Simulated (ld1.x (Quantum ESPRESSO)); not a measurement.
**A TM potential for Os, from input to tests**

Task: generate the file, and judge it by its errors in other configurations, its logarithmic derivatives, its ghosts and its cutoff.

Program: ld1.x (Quantum ESPRESSO) 7.5. Reference atom: PBEsol, scalar-relativistic, spherical and spin-unpolarised. All values are calculated.

### Step 1. Settings

Typed settings, in words:

```json
{"element": "osmium (Os, Z = 76)", "type": "norm-conserving Troullier–Martins (Kleinman–Bylander form)", "frozen core": "[Xe] 4f14", "valence charge": "8", "reference configuration": "5d6 6s0 6p0 (charge +2)", "partial waves": "6s (bound, empty): rc 2.05 bohr; 6p (bound, empty): rc 2.10 bohr; 5d (bound): rc 1.40 bohr", "local potential": "the d channel", "core correction": "not asked for"}
```

An earlier all-electron run gives the scale for the radii.

All-electron outer shells of the reference configuration (PBEsol, scalar-relativistic, ld1.x):

```tsv
shell	level (eV)	outermost node (bohr)	outermost maximum (bohr)
5p	-68.06	0.55	1.03
5d	-22.96	0.60	1.34
6s	-20.78	1.20	2.33
6p	-13.63	1.41	2.91
5f	-4.18	0.80	5.44
```

### Step 2. Generating the potential

Os.in

```
 &input
   title='Os', zed=76., rel=1, dft='PBESOL', iswitch=3,
   config='[Xe] 4f14 5d6 6s0 6p0',
   nld=3, rlderiv=2.30, eminld=-4.0, emaxld=5.0, deld=0.02
 /
 &inputp
   pseudotype=2, tm=.true., lloc=2,
   nlcc=.false.,
   file_pseudopw='Os.UPF', file_wfcaegen='ae.wfc', file_wfcncgen='nc.wfc', file_beta='beta', file_chi='chi'
 /
3
6S  1  0   0.00   0.00  2.05  2.05  0.0
6P  2  1   0.00   0.00  2.10  2.10  0.0
5D  3  2   6.00   0.00  1.40  1.40  0.0
 &test
   configts(1)='5d6 6s0 6p0'
 /
```

Command:

```
ld1.x < Os.in > Os.out
```

What the program wrote to Os.out (without the banner and most projector matrices):

```text
     Program LD1 v.7.5
     --------------------------- All-electron run ----------------------------

     Os
     scalar relativistic calculation

     atomic number is 76.00
     dft =PBESOL   lsd =0 sic =0 latt =0  beta=0.20 tr2=1.0E-14
     Exchange-correlation= PBESOL
                           (   1   4  10   8   0   0   0)
     mesh =1275 r(mesh) =  98.91557 a.u. xmin = -7.00 dx = 0.01250
     1 Ry =  13.60569312 eV, c = 137.03599908

     n l     nl                  e(Ry)          e(Ha)          e(eV)
     1 0     1S 1( 2.00)     -5429.4456     -2714.7228    -73871.3704
     2 0     2S 1( 2.00)      -946.6449      -473.3224    -12879.7598
     2 1     2P 1( 6.00)      -824.4695      -412.2347    -11217.4787
     3 0     3S 1( 2.00)      -221.2500      -110.6250     -3010.2592
     3 1     3P 1( 6.00)      -185.3846       -92.6923     -2522.2862
     4 0     4S 1( 2.00)       -47.6620       -23.8310      -648.4740
     4 1     4P 1( 6.00)       -35.8990       -17.9495      -488.4304
     3 2     3D 1(10.00)      -145.3251       -72.6625     -1977.2483
     5 0     5S 1( 2.00)        -7.9935        -3.9968      -108.7572
     5 1     5P 1( 6.00)        -5.0020        -2.5010       -68.0554
     4 2     4D 1(10.00)       -21.3034       -10.6517      -289.8480
     4 3     4F 1(14.00)        -5.0837        -2.5419       -69.1673
     5 2     5D 1( 6.00)        -1.6872        -0.8436       -22.9552
     6 0     6S 1( 0.00)        -1.5276        -0.7638       -20.7837
     6 1     6P 1( 0.00)        -1.0019        -0.5009       -13.6309

     final scf error:  6.3E-15 reached in  28 iterations

     Etot =  -34495.868979 Ry,  -17247.934490 Ha, -469340.207343 eV

     Ekin =   38240.457486 Ry,   19120.228743 Ha,  520287.929442 eV
     Encl =  -85419.614131 Ry,  -42709.807065 Ha,-1162193.056547 eV
     Eh   =   13348.861700 Ry,    6674.430850 Ha,  181620.515832 eV
     Exc  =    -665.574035 Ry,    -332.787017 Ha,   -9055.596069 eV

     normalization and overlap integrals

     s(1S/1S) =  1.000000  <r> =   0.0177  <r2> =    0.0004  r(max) =   0.0110
     s(2S/2S) =  1.000000  <r> =   0.0749  <r2> =    0.0066  r(max) =   0.0636
     s(2P/2P) =  1.000000  <r> =   0.0673  <r2> =    0.0055  r(max) =   0.0520
     s(3S/3S) =  1.000000  <r> =   0.1939  <r2> =    0.0430  r(max) =   0.1794
     s(3P/3P) =  1.000000  <r> =   0.1946  <r2> =    0.0439  r(max) =   0.1772
     s(4S/4S) =  1.000000  <r> =   0.4319  <r2> =    0.2106  r(max) =   0.4042
     s(4P/4P) =  1.000000  <r> =   0.4595  <r2> =    0.2401  r(max) =   0.4250
     s(3D/3D) =  1.000000  <r> =   0.1762  <r2> =    0.0364  r(max) =   0.1450
     s(5S/5S) =  1.000000  <r> =   1.0060  <r2> =    1.1364  r(max) =   0.9110
     s(5P/5P) =  1.000000  <r> =   1.1685  <r2> =    1.5456  r(max) =   1.0323
     s(4D/4D) =  1.000000  <r> =   0.4891  <r2> =    0.2769  r(max) =   0.4357
     s(4F/4F) =  1.000000  <r> =   0.5566  <r2> =    0.3823  r(max) =   0.4042
     s(5D/5D) =  1.000000  <r> =   1.6953  <r2> =    3.3679  r(max) =   1.3421
     s(6S/6S) =  1.000000  <r> =   2.6159  <r2> =    7.6737  r(max) =   2.3263
     s(6P/6P) =  1.000000  <r> =   3.3081  <r2> =   12.2981  r(max) =   2.9132

     ------------------------ End of All-electron run ------------------------

     --------------------- Generating NC pseudopotential ---------------------

      Generating local pot.: lloc=2, matching radius rcloc =   1.4000

      Wfc   6S  rcut= 2.053  Using Troullier-Martins method

      Wfc   6P  rcut= 2.105  Using Troullier-Martins method

     ------------------- End of pseudopotential generation -------------------

     [... the all-electron block is printed once more ...]


     Computing logarithmic derivative in   2.31182
     Computing logarithmic derivative in   2.31182
     Computing the partial wave expansion
     R is outside the sphere for l=    0 j= 0.00
     R is outside the sphere for l=    1 j= 0.00
       no projector for channel:   2

     ---------------------- Testing the pseudopotential ----------------------

     Os
     scalar relativistic calculation

     atomic number is 76.00   valence charge is  8.00
     dft =PBESOL   lsd =0 sic =0 latt =0  beta=0.20 tr2=1.0E-14
     mesh =1275 r(mesh) =  98.91557 xmin = -7.00 dx = 0.01250

     n l     nl             e AE (Ry)        e PS (Ry)    De AE-PS (Ry)
     3 2     5D   1( 6.00)       -1.68717       -1.68716       -0.00001
     1 0     6S   1( 0.00)       -1.52758       -1.52758        0.00000
     2 1     6P   1( 0.00)       -1.00186       -1.00185       -0.00001

     eps = 1.6E-15  iter =  6

     Etot =  -34495.868979 Ry,  -17247.934490 Ha, -469340.207343 eV
     Etotps =   -27.887747 Ry,     -13.943874 Ha,    -379.432132 eV

     Ekin =      25.367673 Ry,      12.683837 Ha,     345.144779 eV
     Encl =     -67.734966 Ry,     -33.867483 Ha,    -921.581167 eV
     Ehrt =      19.176165 Ry,       9.588082 Ha,     260.905016 eV
     Ecxc =      -4.696619 Ry,      -2.348310 Ha,     -63.900761 eV

     ---------------------- End of pseudopotential test ----------------------
```

It took 2.5 s on 1 thread of Neoverse-V2, shared host. (Generation and the later configuration tests together.)

Partial waves on a coarse radial grid (AE all-electron, PS pseudo):

| r (bohr) | 5d AE | 5d PS | 6s AE | 6s PS |
| --- | --- | --- | --- | --- |
| 0.105 | 0.2566 | 0.0020 | -0.0905 | 0.0206 |
| 0.210 | -0.0264 | 0.0157 | -0.0214 | 0.0412 |
| 0.315 | -0.3439 | 0.0506 | 0.2221 | 0.0620 |
| 0.420 | -0.3600 | 0.1123 | 0.1523 | 0.0829 |
| 0.525 | -0.1778 | 0.2010 | -0.0646 | 0.1042 |
| 0.630 | 0.0687 | 0.3115 | -0.2545 | 0.1261 |
| 0.735 | 0.3043 | 0.4338 | -0.3525 | 0.1489 |
| 0.840 | 0.4980 | 0.5551 | -0.3579 | 0.1733 |
| 0.945 | 0.6428 | 0.6625 | -0.2935 | 0.2001 |
| 1.050 | 0.7416 | 0.7465 | -0.1853 | 0.2304 |
| 1.155 | 0.8020 | 0.8027 | -0.0556 | 0.2654 |
| 1.260 | 0.8318 | 0.8319 | 0.0796 | 0.3064 |
| 1.365 | 0.8383 | 0.8383 | 0.2095 | 0.3542 |
| 1.470 | 0.8278 | 0.8278 | 0.3275 | 0.4088 |
| 1.575 | 0.8051 | 0.8051 | 0.4304 | 0.4687 |
| 1.680 | 0.7740 | 0.7740 | 0.5167 | 0.5306 |
| 1.785 | 0.7373 | 0.7373 | 0.5863 | 0.5896 |
| 1.890 | 0.6972 | 0.6972 | 0.6401 | 0.6404 |
| 1.995 | 0.6553 | 0.6553 | 0.6794 | 0.6794 |
| 2.100 | 0.6129 | 0.6129 | 0.7056 | 0.7056 |
| 2.205 | 0.5708 | 0.5708 | 0.7204 | 0.7204 |
| 2.310 | 0.5296 | 0.5296 | 0.7253 | 0.7253 |
| 2.415 | 0.4898 | 0.4898 | 0.7219 | 0.7219 |
| 2.520 | 0.4517 | 0.4517 | 0.7114 | 0.7114 |
| 2.625 | 0.4155 | 0.4155 | 0.6953 | 0.6953 |
| 2.730 | 0.3814 | 0.3814 | 0.6747 | 0.6747 |

(Part 1 of 2 ends here.)
